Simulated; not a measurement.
# ZnGaC4N4: what a guessed cell relaxes into, part 4 of 4

Aim: relax a trial structure of ZnGaC4N4 and see where it ends.

DFT PBE, scalar-relativistic, plane waves, PAW. The steps go on from the part before.

## Step 7: Variant: mp_grid.grid [5, 5, 5], scf.algorithm direct_min

The input, input.yaml:

```yaml
crystal:
  lattice:
    - [5.8539977431, 0.0, 0.0]
    - [0.0, 5.8539977431, 0.0]
    - [0.0, 0.0, 5.8539977431]
  atoms:
    - { symbol: Zn, position: [0.0, 0.0, 0.0] }
    - { symbol: Ga, position: [0.5, 0.5, 0.5] }
    - { symbol: C, position: [0.1976711149, 0.1976711149, 0.1976711149] }
    - { symbol: C, position: [0.1976711149, 0.8023288851, 0.8023288851] }
    - { symbol: C, position: [0.8023288851, 0.1976711149, 0.8023288851] }
    - { symbol: C, position: [0.8023288851, 0.8023288851, 0.1976711149] }
    - { symbol: "N", position: [0.3137520517, 0.3137520517, 0.3137520517] }
    - { symbol: "N", position: [0.3137520517, 0.6862479483, 0.6862479483] }
    - { symbol: "N", position: [0.6862479483, 0.3137520517, 0.6862479483] }
    - { symbol: "N", position: [0.6862479483, 0.6862479483, 0.3137520517] }
basis:
  ecutwfc: 420
kpoints:
  mp_grid: { grid: [5, 5, 5] }
hamiltonian:
  xc: pbe
scf:
  occupations: { method: gaussian, width: 0.1 }
  algorithm: direct_min
output:
  forces: true
  eigenvalues: true
  stress: true
relax:
  adjacent_minimum: "off"
  f_tol: 0.01
  max_steps: 80
  cell: { stress_tol: 0.05 }
```

Command:

```
dft run input.yaml --threads 1 --pin off --max-ram 2560MiB --backend cpu --events-out ev --progress --plain --runs-dir out
```

Standard output, cut to the lines that bear on the results:

```text
Warning: RAYON_NUM_THREADS=1 ignored (pool sized by the plan → 1); use --threads N
[...]
Pseudopotentials: kind: paw
Pseudopotential: Zn, paw, valence charge 12, recommended cutoff 420 eV (normal), Zn.paw
Pseudopotential: Ga, paw, valence charge 13, recommended cutoff 420 eV (normal), Ga.paw
Pseudopotential: C, paw, valence charge 4, recommended cutoff 420 eV (normal), C.paw
Pseudopotential: N, paw, valence charge 5, recommended cutoff 420 eV (normal), N.paw
[...]
    - { symbol: C, position: [0.8022393060682993, 0.1977606939317006, 0.8022393060682993] }
    - { symbol: C, position: [0.8022393060682993, 0.8022393060682993, 0.1977606939317006] }
    - { symbol: N, position: [0.31385859072410466, 0.31385859072410466, 0.31385859072410466] }
    - { symbol: N, position: [0.31385859072410466, 0.6861414092758953, 0.6861414092758953] }
    - { symbol: N, position: [0.6861414092758953, 0.31385859072410466, 0.6861414092758953] }
    - { symbol: N, position: [0.6861414092758953, 0.6861414092758953, 0.31385859072410466] }
```

Wall time 99 s (1 thread of Intel Xeon at 2.50GHz (Skylake/Cascade Lake), shared host); peak memory 0.51 GiB.

```
    run     ending  energy change  pressure (GPa)  gap (eV)  force (eV/Å)  cycles     time
 step 6  converged              0             0.0      0.00          0.01       -  1.8 min
variant  converged  +0.1 meV/atom             0.0      0.00          0.01       -     99 s
```

Changing the k-point mesh and solver hardly moves the energy: +0.1 meV/atom.

## Step 8: Results

What follows sums up all 4 parts.

| quantity | value |
| --- | --- |
| symmetry at the end (tolerance 0.05 Å) | space group P-43m (No. 215) |
| conventional cell | a = 5.855 Å, b = 5.855 Å, c = 5.855 Å, α = 90.00°, β = 90.00°, γ = 90.00° |
| volume | 20.07 Å³/atom |
| energy over the elements (uncorrected; H, N, O, F and Cl as molecules) | +0.47 eV/atom |
| gap on the mesh | none (metal) |

In words: The space group P-43m (No. 215) is kept, at nearly the size of the first guess. With a positive formation energy it can't be a ground state. No finished test with a distortion of lower symmetry is shown, so the end may be a saddle point. Some metallic runs here have no spin polarisation while others do; where cell and settings agree, the difference is what magnetism gains. Other magnetic orders were not searched.
